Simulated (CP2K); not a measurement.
A run of CP2K 2026.2 is set up as follows.

Contents of mose_vcrelax.inp:

```
&GLOBAL
  PROJECT mose_vcrelax
  RUN_TYPE CELL_OPT
  PRINT_LEVEL LOW
&END GLOBAL
&FORCE_EVAL
  METHOD QS
  STRESS_TENSOR ANALYTICAL
  &DFT
    BASIS_SET_FILE_NAME BASIS_MOLOPT_UZH
    POTENTIAL_FILE_NAME POTENTIAL_UZH
    &MGRID
      CUTOFF 450
      REL_CUTOFF 60
      NGRIDS 5
    &END MGRID
    &QS
      METHOD GPW
      EPS_DEFAULT 1.0E-9
      EXTRAPOLATION USE_PREV_P
    &END QS
    &KPOINTS
      SCHEME MONKHORST-PACK 6 6 6
      GAMMA_CENTERED T
    &END KPOINTS
    &SCF
      SCF_GUESS ATOMIC
      EPS_SCF 1.0E-6
      MAX_SCF 100
      ADDED_MOS 13
      CHOLESKY OFF
      EPS_EIGVAL 1.0E-7
      &DIAGONALIZATION ON
        ALGORITHM STANDARD
      &END DIAGONALIZATION
      &MIXING ON
        METHOD BROYDEN_MIXING
        ALPHA 0.4
        BETA 1.5
        NBUFFER 8
      &END MIXING
      &SMEAR ON
        METHOD FERMI_DIRAC
        ELECTRONIC_TEMPERATURE [K] 580.226
      &END SMEAR
    &END SCF
    &XC
      &XC_FUNCTIONAL
        &GGA_X_PBE
        &END GGA_X_PBE
        &GGA_C_PBE
        &END GGA_C_PBE
      &END XC_FUNCTIONAL
      &VDW_POTENTIAL
        POTENTIAL_TYPE PAIR_POTENTIAL
        &PAIR_POTENTIAL
          TYPE DFTD2
          REFERENCE_FUNCTIONAL PBE
          R_CUTOFF 20
        &END PAIR_POTENTIAL
      &END VDW_POTENTIAL
    &END XC
    &PRINT
      &KPOINTS ON
      &END KPOINTS
      &MULLIKEN ON
        &EACH
          CELL_OPT 0
        &END EACH
        ADD_LAST NUMERIC
      &END MULLIKEN
      &MO ON
        ENERGIES T
        OCCUPATION_NUMBERS T
        &EACH
          QS_SCF 0
          CELL_OPT 0
        &END EACH
        ADD_LAST NUMERIC
      &END MO
      &LOWDIN ON
        &EACH
          CELL_OPT 0
        &END EACH
        ADD_LAST NUMERIC
      &END LOWDIN
      &HIRSHFELD ON
        SHAPE_FUNCTION DENSITY
        &EACH
          CELL_OPT 0
        &END EACH
        ADD_LAST NUMERIC
      &END HIRSHFELD
    &END PRINT
  &END DFT
  &SUBSYS
    &CELL
      ABC 4.0911494374 4.0911494373 4.0911494374
      ALPHA_BETA_GAMMA 59.9999999997 60.0000000000 59.9999999995
      PERIODIC XYZ
    &END CELL
    &COORD
      SCALED
      Mo  0.0000000000 0.0000000000 0.0000000000
      Se  0.5000000000 0.5000000000 0.5000000000
    &END COORD
    &KIND Mo
      BASIS_SET DZVP-MOLOPT-PBE-GTH-q14
      POTENTIAL GTH-PBE-q14
    &END KIND
    &KIND Se
      BASIS_SET DZVP-MOLOPT-PBE-GTH-q6
      POTENTIAL GTH-PBE-q6
    &END KIND
    &PRINT
      &ATOMIC_COORDINATES ON
      &END ATOMIC_COORDINATES
      &CELL ON
      &END CELL
      &SYMMETRY ON
      &END SYMMETRY
    &END PRINT
  &END SUBSYS
  &PRINT
    &FORCES ON
    &END FORCES
    &STRESS_TENSOR ON
    &END STRESS_TENSOR
  &END PRINT
&END FORCE_EVAL
&MOTION
  &CELL_OPT
    OPTIMIZER BFGS
    MAX_ITER 40
    MAX_FORCE [eV*angstrom^-1] 0.03
    RMS_FORCE [eV*angstrom^-1] 0.03
    MAX_DR 1.0E-2
    RMS_DR 1.0E-2
    EXTERNAL_PRESSURE [bar] 0.0
    PRESSURE_TOLERANCE [bar] 500
    KEEP_SPACE_GROUP T
  &END CELL_OPT
  &PRINT
    &TRAJECTORY ON
    &END TRAJECTORY
    &CELL ON
    &END CELL
    &FORCES ON
    &END FORCES
    &STRESS ON
    &END STRESS
    &RESTART OFF
    &END RESTART
    &RESTART_HISTORY OFF
    &END RESTART_HISTORY
  &END PRINT
&END MOTION
```

Potentials or basis: POTENTIAL_UZH Mo GTH-PBE-q14, Se GTH-PBE-q6; DZVP-MOLOPT-PBE-GTH basis.

Command:

```console
$ OMP_NUM_THREADS=1 cp2k.psmp -i mose_vcrelax.inp -o mose_vcrelax.out
```

Problem. Predict the relaxed cell.

Solution. a = 3.756 Å, b = 3.760 Å, c = 3.762 Å, α = 56.03°, β = 57.08°, γ = 57.06°.

Problem. Predict the space group after relaxing (to 0.05 Å).

Solution. C2/m (No. 12).

Problem. What does it give for the relaxed volume?

Solution. 17.36 Å³/atom.

Problem. What does it give for the band gap on the k mesh?

Solution. None (metal or under the smearing width).

Step by step:
```csv
step,energy change (eV),largest force (eV/Å),volume (Å³)
1,0.0000,0.0000,48.42
2,-0.1034,0.0000,47.66
3,-1.1363,0.0000,39.07
4,-1.2051,0.0000,31.56
5,-1.3492,0.0000,35.49
6,-1.3595,0.0000,34.85
7,-1.3602,0.0000,34.72
8,-1.3602,0.0000,34.72
```

Caveat: the volume moved by over 15 % at a fixed basis, so the end points are rough; the basis of atomic orbitals isn't converged, which shifts pressures, moduli and gaps; the run breaks the cell's symmetry a little; pairwise dispersion overbinds metals, which lowers pressure and volume.

Cost: the PBE+D2 cell relaxation behind this (2 atoms in its input) took 3.4 min of wall time on one thread of Intel Xeon 6975P-C (Granite Rapids). The host was shared with other jobs.
